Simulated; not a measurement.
# NbAs: LDA, GGA and meta-GGA on one cell

How much do pressure and electronic structure of NbAs hang on the functional? The cell is held and solved under LDA, PBEsol, r²SCAN. Some runs scale the volume too.

Program: an electronic-structure code. Level of theory: DFT, scalar-relativistic, functionals as named in each step. These are calculated values, not measurements.

1 further run of the same task is left out (set aside as unsound or not needed).

### 1 Starting point

The structure is cubic, space group Fm-3m (No. 225). The conventional cell has a = 5.275 Å, b = 5.275 Å, c = 5.275 Å, α = 90.00°, β = 90.00°, γ = 90.00°. Around Nb (site symmetry m-3m) lie 6 As at 2.64 Å. As (site symmetry m-3m) has 6 Nb at 2.64 Å as nearest neighbours.

As a file:

```cif
data_structure
_symmetry_space_group_name_H-M 'Fm-3m'
_symmetry_Int_Tables_number 225
_cell_length_a 5.2752
_cell_length_b 5.2752
_cell_length_c 5.2752
_cell_angle_alpha 90.000
_cell_angle_beta 90.000
_cell_angle_gamma 90.000
_cell_volume 146.80
loop_
_atom_site_label
_atom_site_type_symbol
_atom_site_symmetry_multiplicity
_atom_site_Wyckoff_symbol
_atom_site_fract_x
_atom_site_fract_y
_atom_site_fract_z
_atom_site_occupancy
Nb1 Nb 4 a 0.00000 0.00000 0.00000 1
As1 As 4 b 0.50000 0.00000 0.00000 1
```

The file gives the conventional cell by its symmetry; the runs use the cell typed in the input.

Atoms are numbered in the order of the input: Nb1, As2.

### 2 LDA, LAPW

Contents of input.yaml:

```yaml
crystal:
  lattice:
    - [0.0, 2.6376010551, 2.6376010551]
    - [2.6376010551, 0.0, 2.6376010551]
    - [2.6376010551, 2.6376010551, 0.0]
  atoms:
    - { symbol: Nb, position: [0.0, 0.0, 0.0] }
    - { symbol: As, position: [0.5, 0.5, 0.5] }
kpoints:
  mp_grid: { grid: [11, 11, 11] }
  band_path:
    path:
      - [0.0, 0.0, 0.0]
      - [0.5, 0.0, 0.5]
      - [0.625, 0.25, 0.625]
      - [0.375, 0.375, 0.75]
      - [0.0, 0.0, 0.0]
      - [0.5, 0.5, 0.5]
      - [0.5, 0.25, 0.75]
      - [0.5, 0.0, 0.5]
    npoints: 5
scf:
  occupations: { method: fermi_dirac, width: 0.05 }
hamiltonian:
  xc: lda
  pseudopotentials: { kind: all_electron, lapw: { basis_error: 0.00025 } }
output:
  forces: true
  stress: true
  eigenvalues: true
```

Started as:

```bash
$ dft run input.yaml --threads 1 --pin off --max-ram 2048MiB --backend cpu --events-out ev --progress --plain --runs-dir out
```

Output, shortened:

```text
LAPW: plane waves up to 8.849 Å⁻¹, error target 2.5e-4 eV per atom; small_component_spin mean_spin; As in spheres of 1.319 Å, 23 of its electrons in bands, Dirac shells []; Nb in spheres of 1.318 Å, 31 of its electrons in bands, Dirac shells []
[...]
Pseudopotentials: kind: all_electron
Pseudopotential: Nb, LAPW, valence charge 31, Koelling and Harmon's equation, gaussian nucleus
Pseudopotential: As, LAPW, valence charge 23, Koelling and Harmon's equation, gaussian nucleus
Functional definition: SPW92
[...]
Crystal: 2 atoms, lattice volume = 36.699 Å³
Basis set: ecut = 298.36161982508196 eV, 411 PW (Γ), exchange–correlation at level 2
Bands: 33, of which v1, the nominal top of the filled ones, is band 27 counted from 1 (26 counted from 0)
Symmetry: 48 space group operations
Space group: Fm-3m (ITA 225), of the structure as read, at distance tolerance 3.3e-5 Å
k-points: 56 of 1331
[...]
SCF iter   1: F=—  HF=-165279.357019 eV  |F-HF|=—  |Δ(HF+E_count)|=         —  Δρ=6.12e-2  dr2=2.40e0  ethr=4.44e-3  ⟨swp⟩=2.0  Hψ=11036  notcnv=0
[...]
SCF iter   9: F=-165278.301199 eV  HF=-165278.301199 eV  |F-HF|=2.70e-8  |Δ(HF+E_count)|=   8.45e-7  Δρ=1.16e-5  dr2=5.32e-8  ethr=4.47e-9  ⟨swp⟩=2.0  Hψ=5533  notcnv=0
[...]
NSCF: frozen V_eff on 36 k-points
SCF converged after 9 iterations
Free energy (F): -165278.301199 eV
[...]
E sigma→0 (E₀):  -165278.290603 eV
Entropy (-TS):   -0.021191 eV (-10.596 meV/atom)
Fermi energy:    17.183101 eV
[...]
--- Forces (eV/Å), atoms counted from 1 ---
  atom   1  Nb     0.00000000    -0.00000000     0.00000000
  atom   2  As     0.00000000    -0.00000000    -0.00000000
[...]
--- Stress (GPa, compression-positive) ---
       -8.058799      -0.000000      -0.000000
       -0.000000      -8.058799       0.000000
       -0.000000       0.000000      -8.058799
  P = ⅓ Tr σ = -8.0588 GPa (-80.588 kbar)
--- Band table (eV; the first three rows and the last of 56) ---
[...]
```

Run time: 25 s. Hardware: 1 thread, shared host.

Read from it: pressure -8.06 GPa; no gap.

### 3 LDA, PAW

input.yaml, as its differences from that of step 2:

```diff
@@ -25,3 +25,3 @@
   xc: lda
-  pseudopotentials: { kind: all_electron, lapw: { basis_error: 0.00025 } }
+  pseudopotentials: { kind: paw }
 output:
@@ -30 +30,2 @@
   eigenvalues: true
+  efg: { contact_densities: true }
```

Started as:

```bash
$ dft run input.yaml --threads 1 --pin off --max-ram 2048MiB --backend cpu --events-out ev --progress --plain --runs-dir out
```

Output, shortened:

```text
Nb: output.efg is read without spin–orbit coupling, which moves field gradients at and beside such atoms by some per cent and up to a factor of two; PAW files take it under magnetization.noncollinear and magnetization.spin_orbit
[...]
Pseudopotentials: kind: paw
Pseudopotential: Nb, paw, valence charge 13, recommended cutoff 420 eV (normal)
Pseudopotential: As, paw, valence charge 15, recommended cutoff 420 eV (normal)
[... 1 set-up line as earlier in the session ...]
[...]
Crystal: 2 atoms, lattice volume = 36.699 Å³
Basis set: ecut = 420 eV, 725 PW (Γ)
Bands: 18, of which v1, the nominal top of the filled ones, is band 14 counted from 1 (13 counted from 0)
[... 2 set-up lines as earlier in the session ...]
k-points: 56 of 1331
[...]
Free energy (F): -9216.826178 eV
[...]
E sigma→0 (E₀):  -9216.815576 eV
Entropy (-TS):   -0.021205 eV (-10.603 meV/atom)
Fermi energy:    15.739646 eV
[...]
--- Forces (eV/Å), atoms counted from 1 ---
  atom   1  Nb    -0.00000000     0.00000000    -0.00000000
  atom   2  As     0.00000000    -0.00000000     0.00000000
[...]
--- Stress (GPa, compression-positive) ---
       -8.053847      -0.000000       0.000000
       -0.000000      -8.053847       0.000000
        0.000000       0.000000      -8.053847
  P = ⅓ Tr σ = -8.0538 GPa (-80.538 kbar)
--- PAW observables at the nuclei: V_zz in 10²¹ V/m², potentials from the cell's mean, atoms counted from 1 ---
  atom   1  Nb V_zz =    -0.000000   η = 0.0000   by run symmetry: forbidden
            electrostatic potential = -6140.948229 V   contact ρ = 538555.314328 e/Å³
  atom   2  As V_zz =    +0.000000   η = 0.0000   by run symmetry: forbidden
            electrostatic potential = -4521.724176 V   contact ρ = 234341.101754 e/Å³
--- Band table (eV; the first three rows and the last of 56) ---
[... band rows left out ...]
[...]
```

Wall time 5.6 s (1 thread, shared host).

Read from it: pressure -8.05 GPa; no gap.

### 4 LDA, LAPW, volume × 0.96

Contents of input.yaml:

```yaml
crystal:
  lattice:
    - [0.0, 2.6019534278, 2.6019534278]
    - [2.6019534278, 0.0, 2.6019534278]
    - [2.6019534278, 2.6019534278, 0.0]
  atoms:
    - { symbol: Nb, position: [0.0, 0.0, 0.0] }
    - { symbol: As, position: [0.5, 0.5, 0.5] }
kpoints:
  mp_grid: { grid: [11, 11, 11] }
scf:
  occupations: { method: fermi_dirac, width: 0.05 }
hamiltonian:
  xc: lda
  pseudopotentials: { kind: all_electron, lapw: { basis_error: 0.00025 } }
output:
  forces: true
  stress: true
  eigenvalues: true
```

Started as:

```bash
$ dft run input.yaml --threads 1 --pin off --max-ram 2048MiB --backend cpu --events-out ev --progress --plain --runs-dir out
```

Output, shortened:

```text
LAPW: plane waves up to 8.986 Å⁻¹, error target 2.5e-4 eV per atom; small_component_spin mean_spin; As in spheres of 1.304 Å, 23 of its electrons in bands, Dirac shells []; Nb in spheres of 1.298 Å, 31 of its electrons in bands, Dirac shells []
[...]
[... 4 set-up lines as earlier in the session ...]
[...]
Crystal: 2 atoms, lattice volume = 35.231 Å³
Basis set: ecut = 307.67566458064056 eV, 411 PW (Γ), exchange–correlation at level 2
Bands: 33, of which v1, the nominal top of the filled ones, is band 27 counted from 1 (26 counted from 0)
[... 2 set-up lines as earlier in the session ...]
k-points: 56 of 1331
[...]
SCF iter   1: F=—  HF=-165279.341846 eV  |F-HF|=—  |Δ(HF+E_count)|=         —  Δρ=6.17e-2  dr2=2.27e0  ethr=4.21e-3  ⟨swp⟩=2.0  Hψ=11227  notcnv=0
[...]
SCF iter   9: F=-165278.349404 eV  HF=-165278.349404 eV  |F-HF|=2.01e-8  |Δ(HF+E_count)|=   6.49e-7  Δρ=1.07e-5  dr2=3.87e-8  ethr=3.42e-9  ⟨swp⟩=2.0  Hψ=5529  notcnv=0
[...]
SCF converged after 9 iterations
Free energy (F): -165278.349404 eV
[...]
E sigma→0 (E₀):  -165278.339109 eV
Entropy (-TS):   -0.020590 eV (-10.295 meV/atom)
Fermi energy:    18.043861 eV
[...]
--- Forces (eV/Å), atoms counted from 1 ---
  atom   1  Nb     0.00000000     0.00000000     0.00000000
  atom   2  As     0.00000000     0.00000000    -0.00000000
[...]
--- Stress (GPa, compression-positive) ---
       -2.240024      -0.000000      -0.000000
       -0.000000      -2.240024       0.000000
       -0.000000       0.000000      -2.240024
  P = ⅓ Tr σ = -2.2400 GPa (-22.400 kbar)
--- Band table (eV; the first three rows and the last of 56) ---
[...]
```

Wall time 20 s (1 thread, shared host).

In short: pressure -2.24 GPa; no gap.

### 5 LDA, PAW, volume × 0.96

input.yaml, as its differences from that of step 4:

```diff
@@ -14,3 +14,3 @@
   xc: lda
-  pseudopotentials: { kind: all_electron, lapw: { basis_error: 0.00025 } }
+  pseudopotentials: { kind: paw }
 output:
@@ -19 +19,2 @@
   eigenvalues: true
+  efg: { contact_densities: true }
```

Started as:

```bash
$ dft run input.yaml --threads 1 --pin off --max-ram 2048MiB --backend cpu --events-out ev --progress --plain --runs-dir out
```

Output, shortened:

```text
Nb: output.efg is read without spin–orbit coupling, which moves field gradients at and beside such atoms by some per cent and up to a factor of two; PAW files take it under magnetization.noncollinear and magnetization.spin_orbit
[...]
[... 4 set-up lines as earlier in the session ...]
[...]
Crystal: 2 atoms, lattice volume = 35.231 Å³
Basis set: ecut = 420 eV, 701 PW (Γ)
Bands: 18, of which v1, the nominal top of the filled ones, is band 14 counted from 1 (13 counted from 0)
[... 2 set-up lines as earlier in the session ...]
k-points: 56 of 1331
[...]
Free energy (F): -9216.874332 eV
[...]
E sigma→0 (E₀):  -9216.864029 eV
Entropy (-TS):   -0.020605 eV (-10.303 meV/atom)
Fermi energy:    16.540069 eV
[...]
--- Forces (eV/Å), atoms counted from 1 ---
  atom   1  Nb    -0.00000000     0.00000000    -0.00000000
  atom   2  As     0.00000000    -0.00000000    -0.00000000
[...]
--- Stress (GPa, compression-positive) ---
       -2.235786      -0.000000      -0.000000
        0.000000      -2.235786       0.000000
        0.000000       0.000000      -2.235786
  P = ⅓ Tr σ = -2.2358 GPa (-22.358 kbar)
--- PAW observables at the nuclei: V_zz in 10²¹ V/m², potentials from the cell's mean, atoms counted from 1 ---
  atom   1  Nb V_zz =    +0.000000   η = 0.0000   by run symmetry: forbidden
            electrostatic potential = -6141.932673 V   contact ρ = 538555.868093 e/Å³
  atom   2  As V_zz =    +0.000000   η = 0.0000   by run symmetry: forbidden
            electrostatic potential = -4522.570641 V   contact ρ = 234340.551878 e/Å³
--- Band table (eV; the first three rows and the last of 56) ---
[... band rows left out ...]
[...]
```

It took 4.6 s on 1 thread, shared host.

Read from it: pressure -2.24 GPa; no gap.

### 6 PBEsol, LAPW

Contents of input.yaml:

```yaml
crystal:
  lattice:
    - [0.0, 2.6376010551, 2.6376010551]
    - [2.6376010551, 0.0, 2.6376010551]
    - [2.6376010551, 2.6376010551, 0.0]
  atoms:
    - { symbol: Nb, position: [0.0, 0.0, 0.0] }
    - { symbol: As, position: [0.5, 0.5, 0.5] }
kpoints:
  mp_grid: { grid: [11, 11, 11] }
  band_path:
    path:
      - [0.0, 0.0, 0.0]
      - [0.5, 0.0, 0.5]
      - [0.625, 0.25, 0.625]
      - [0.375, 0.375, 0.75]
      - [0.0, 0.0, 0.0]
      - [0.5, 0.5, 0.5]
      - [0.5, 0.25, 0.75]
      - [0.5, 0.0, 0.5]
    npoints: 5
scf:
  occupations: { method: fermi_dirac, width: 0.05 }
hamiltonian:
  xc: pbesol
  pseudopotentials: { kind: all_electron, lapw: { basis_error: 0.00025 } }
output:
  forces: true
  stress: true
  eigenvalues: true
```

Started as:

```bash
$ dft run input.yaml --threads 1 --pin off --max-ram 2048MiB --backend cpu --events-out ev --progress --plain --runs-dir out
```

Output, shortened:

```text
LAPW: plane waves up to 8.855 Å⁻¹, error target 2.5e-4 eV per atom; small_component_spin mean_spin; As in spheres of 1.318 Å, 23 of its electrons in bands, Dirac shells []; Nb in spheres of 1.320 Å, 31 of its electrons in bands, Dirac shells []
[...]
[... 3 set-up lines as earlier in the session ...]
Functional definition: PBEsol
[...]
Crystal: 2 atoms, lattice volume = 36.699 Å³
Basis set: ecut = 298.7246213817975 eV, 411 PW (Γ), exchange–correlation at level 2
Bands: 33, of which v1, the nominal top of the filled ones, is band 27 counted from 1 (26 counted from 0)
[... 2 set-up lines as earlier in the session ...]
k-points: 56 of 1331
[...]
the basis was enlarged: its passes take 134.8 KiB over the memory plan, 1 of 1 planned eigensolver slots
[...]
SCF iter   9: F=-165370.285929 eV  HF=-165370.285929 eV  |F-HF|=5.93e-8  |Δ(HF+E_count)|=   6.71e-7  Δρ=1.32e-5  dr2=8.36e-8  ethr=3.86e-9  ⟨swp⟩=2.0  Hψ=5534  notcnv=0
[...]
NSCF: frozen V_eff on 36 k-points
SCF converged after 9 iterations
Free energy (F): -165370.285929 eV
[...]
E sigma→0 (E₀):  -165370.275374 eV
Entropy (-TS):   -0.021110 eV (-10.555 meV/atom)
Fermi energy:    17.345708 eV
[...]
--- Forces (eV/Å), atoms counted from 1 ---
  atom   1  Nb     0.00000000    -0.00000000     0.00000000
  atom   2  As     0.00000000    -0.00000000     0.00000000
[...]
--- Stress (GPa, compression-positive) ---
       -5.181422      -0.000000       0.000000
       -0.000000      -5.181422       0.000000
        0.000000       0.000000      -5.181422
  P = ⅓ Tr σ = -5.1814 GPa (-51.814 kbar)
--- Band table (eV; the first three rows and the last of 56) ---
[...]
```

Wall time 24 s (1 thread, shared host).

In short: pressure -5.18 GPa; no gap.

(Continued in part 2 of 2.)
